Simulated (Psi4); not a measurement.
**UHF/STO-3G run of InCl2O (SMILES [O][In]([Cl])[Cl])**

Aim: the vertical doublet–quartet gap of InCl2O at UHF/STO-3G, from 2 runs. 

The results are computed with Psi4 1.11.

2 further runs of the same task are left out: 2 set aside as unsound or not needed.

## (1) The system as given

InCl2O has 4 atoms, charge 0, and is taken as a doublet. SMILES: `[O][In]([Cl])[Cl]`. The shape is that of a PBE0-D4/def2-TZVP optimisation.

Bond lengths: O1–In2 1.989 Å, In2–Cl3 2.293 Å, In2–Cl4 2.293 Å. Angles: O1–In2–Cl3 119.2°, O1–In2–Cl4 119.2°, Cl3–In2–Cl4 121.6°.

## (2) Energy and gradient at UHF/STO-3G

cl2ino.xyz

```xyz
4
Cl2InO
O      0.606300     1.014000     1.667600
In     0.031700     0.016000     0.045400
Cl     0.741600    -2.145000    -0.248200
Cl    -1.324100     1.054700    -1.485200
```

cl2ino.py

```python
import psi4

psi4.set_memory(2200000000)
psi4.set_num_threads(1)
psi4.core.set_output_file('run.log', False)

with open('cl2ino.xyz') as f:
    atoms = ''.join(f.readlines()[2:])
mol = psi4.geometry('0 2\n' + atoms + 'symmetry c1')

psi4.set_options({
    'basis': 'STO-3G',
    'reference': 'uhf',
    'puream': True,
    'e_convergence': 1e-09,
    'd_convergence': 1e-08,
    'scf_type': 'pk',
    'maxiter': 100,
})

E, wfn = psi4.gradient('hf', return_wfn=True)
print('gradient / Eh bohr^-1')
print(E.np.round(6))
print(f'energy = {wfn.energy():.10f} Eh')
```

On the command line:

```bash
$ python cl2ino.py
```

run.log:

```text
[...]
  Running in c1 symmetry.
[...]
  Nuclear repulsion =  565.796839391527556
[...]
  Multiplicity = 2
[...]
  Nalpha       = 46
  Nbeta        = 45
[...]
    Number of basis functions: 50
[...]
   @UHF iter   1: -6665.85164469588653   -3.56173e+00   1.00005e-02 DIIS/ADIIS
[...]
   @UHF iter  13: -6666.05092220622100   -1.18234e-11   5.57700e-09 DIIS
[...]
   @S^2 Observed:                7.744544800E-01
[...]
    Orbital Energies [Eh]
    ---------------------
    Alpha Occupied:
       1A   -986.980852     2A   -146.116244     3A   -138.128380
       4A   -138.126849     5A   -138.126727     6A   -103.617819
       7A   -103.617804     8A    -27.804201     9A    -24.823924
      10A    -24.819797    11A    -24.819000    12A    -20.229674
      13A    -16.689711    14A    -16.689569    15A    -16.689022
      16A    -16.685002    17A    -16.684856    18A    -10.312624
      19A    -10.312610    20A     -7.755565    21A     -7.755548
      22A     -7.751656    23A     -7.751534    24A     -7.751326
      25A     -7.751279    26A     -4.347862    27A     -3.166166
      28A     -3.161151    29A     -3.157817    30A     -1.243381
      31A     -0.986301    32A     -0.979633    33A     -0.662281
      34A     -0.659956    35A     -0.659380    36A     -0.658070
[...]
  @UHF Final Energy: -6666.05092220622100
   => Energetics <=
    Nuclear Repulsion Energy =            565.7968393915275556
    One-Electron Energy =              -10360.7848496682636323
    Two-Electron Energy =                3128.9370880705159834
    Total Energy =                      -6666.0509222062210029
  UHF NO Occupations:
  HONO-2 :   44  A 1.9985013
  HONO-1 :   45  A 1.9893457
[...]
 Multipole Moments:
 ------------------------------------------------------------------------------------
     Multipole            Electronic (a.u.)      Nuclear  (a.u.)        Total (a.u.)
 ------------------------------------------------------------------------------------
 L = 1.  Multiply by 2.5417464519 to convert [e a0] to [Debye]
 Dipole X            :          0.7871863           -0.5930735            0.1941128
 Dipole Y            :          1.3687332           -1.0310944            0.3376389
 Dipole Z            :          2.2246325           -1.6758982            0.5487344
 Magnitude           :                                                    0.6728961
[...]
  -Total Gradient:
     Atom            X                  Y                   Z
    ------   -----------------  -----------------  -----------------
       1        0.003716653201     0.006452658772     0.010488669504
       2       -0.001855101794    -0.003194954674    -0.005211348801
       3        0.003987593919    -0.009250119253     0.000304650946
       4       -0.005849145377     0.005992415141    -0.005581971700
[...]
```

Standard output:

```text
gradient / Eh bohr^-1
[[ 0.003717  0.006453  0.010489]
 [-0.001855 -0.003195 -0.005211]
 [ 0.003988 -0.00925   0.000305]
 [-0.005849  0.005992 -0.005582]]
energy = -6666.0509222062 Eh
```

Wall time 4.5 s (1 thread of Intel Xeon Platinum 8375C at 2.90GHz (Ice Lake), shared host); peak memory 0.19 GiB.

## (3) The quartet

calc.dat

```
memory 2.2 GB

molecule {
  0 4
  O      1.14574095     1.91618229     3.15130729
  In     0.05990432     0.03023562     0.08579357
  Cl     1.40142089    -4.05346254    -0.46903002
  Cl    -2.50218636     1.99309414    -2.80662124
  units au
  symmetry c1
}

set basis STO-3G
set reference uhf
set puream true
set e_convergence 1e-09
set d_convergence 1e-08
set scf_type pk
set maxiter 100

energy_value, wavefunction = gradient('scf', return_wfn=True)
oeprop(wavefunction, 'QUADRUPOLE', 'LOWDIN_CHARGES', 'DIPOLE')
print_variables()
```

On the command line:

```bash
$ psi4 calc.dat calc.out -n 1
```

calc.out:

```text
[...]
  Running in c1 symmetry.
[...]
  Nuclear repulsion =  565.796839552777215
[...]
  Multiplicity = 4
[...]
  Nalpha       = 47
  Nbeta        = 44
[...]
    Number of basis functions: 50
[...]
   @UHF iter   1: -6665.58756176050883   -3.29765e+00   1.17639e-02 DIIS/ADIIS
[...]
   @UHF iter  17: -6665.89538911600448   -1.00044e-11   2.84566e-09 DIIS
[...]
   @S^2 Observed:                3.776027154E+00
[...]
    Orbital Energies [Eh]
    ---------------------
    Alpha Occupied:
       1A   -986.908562     2A   -146.044896     3A   -138.057358
       4A   -138.055590     5A   -138.055163     6A   -103.579661
       7A   -103.579651     8A    -27.734485     9A    -24.753704
      10A    -24.750893    11A    -24.749800    12A    -20.661088
      13A    -16.618801    14A    -16.617718    15A    -16.617600
      16A    -16.616190    17A    -16.615724    18A    -10.274244
      19A    -10.274233    20A     -7.715772    21A     -7.715759
      22A     -7.713949    23A     -7.713828    24A     -7.713329
      25A     -7.713266    26A     -4.284164    27A     -3.102116
      28A     -3.097247    29A     -3.095779    30A     -1.572473
      31A     -0.942431    32A     -0.935801    33A     -0.821980
      34A     -0.818967    35A     -0.763147    36A     -0.594847
[...]
  @UHF Final Energy: -6665.89538911600448
   => Energetics <=
    Nuclear Repulsion Energy =            565.7968395527772145
    One-Electron Energy =              -10362.6702835865653469
    Two-Electron Energy =                3130.9780549177844478
    Total Energy =                      -6665.8953891160035710
  UHF NO Occupations:
  HONO-2 :   45  A 1.0000000
  HONO-1 :   46  A 1.0000000
[...]
  -Total Gradient:
     Atom            X                  Y                   Z
    ------   -----------------  -----------------  -----------------
       1       -0.019373555674    -0.033685226733    -0.054788045864
       2        0.023494459846     0.040930344254     0.066605963576
       3       -0.004266135184    -0.000209245437    -0.007231960024
       4        0.000145231000    -0.007035872193    -0.004585957856
[...]
 Multipole Moments:
 ------------------------------------------------------------------------------------
     Multipole            Electronic (a.u.)      Nuclear  (a.u.)        Total (a.u.)
 ------------------------------------------------------------------------------------
 L = 1.  Multiply by 2.5417464519 to convert [e a0] to [Debye]
 Dipole X            :          1.4520393           -0.5930735            0.8589658
 Dipole Y            :          2.5247919           -1.0310944            1.4936975
 Dipole Z            :          4.1049928           -1.6758982            2.4290947
 Magnitude           :                                                    2.9781631
 L = 2.  Multiply by 1.3450342976 to convert [e a0^2] to [Debye ang]
 Quadrupole XX       :       -188.9813061          150.0246816          -38.9566245
 Quadrupole XY       :        170.2219670         -165.0153052            5.2066618
[...]
```

It took 5.7 s on 1 thread of Intel Xeon Platinum 8375C at 2.90GHz (Ice Lake), shared host; peak memory 0.19 GiB.

## (4) What came out

Level: UHF/STO-3G.

```
                                        quantity           value
                           doublet: total energy  -6666.05092 Eh
                          doublet: dipole moment          1.71 D
     doublet: HOMO energy (highest over α and β)        -8.71 eV
      doublet: LUMO energy (lowest over α and β)         4.77 eV
                                   doublet: ⟨S²⟩           0.774
               doublet: largest force on an atom      0.661 eV/Å
                           quartet: total energy  -6665.89539 Eh
                          quartet: dipole moment          7.57 D
     quartet: HOMO energy (highest over α and β)        -2.47 eV
      quartet: LUMO energy (lowest over α and β)         2.39 eV
                                   quartet: ⟨S²⟩           3.776
               quartet: largest force on an atom      4.198 eV/Å
vertical energy of the quartet above the doublet        4.232 eV
```

In words: At this shape the quartet lies 4.23 eV (98 kcal/mol) above the doublet. The largest force (doublet) is 0.66 eV/Å: the shape isn't a stationary point for this species at this level. In a minimal basis such a difference can be off by several eV, whatever the method. Relativity is left out (doublet) although the molecule holds a heavy atom. Relativity is left out (quartet) although the molecule holds a heavy atom.
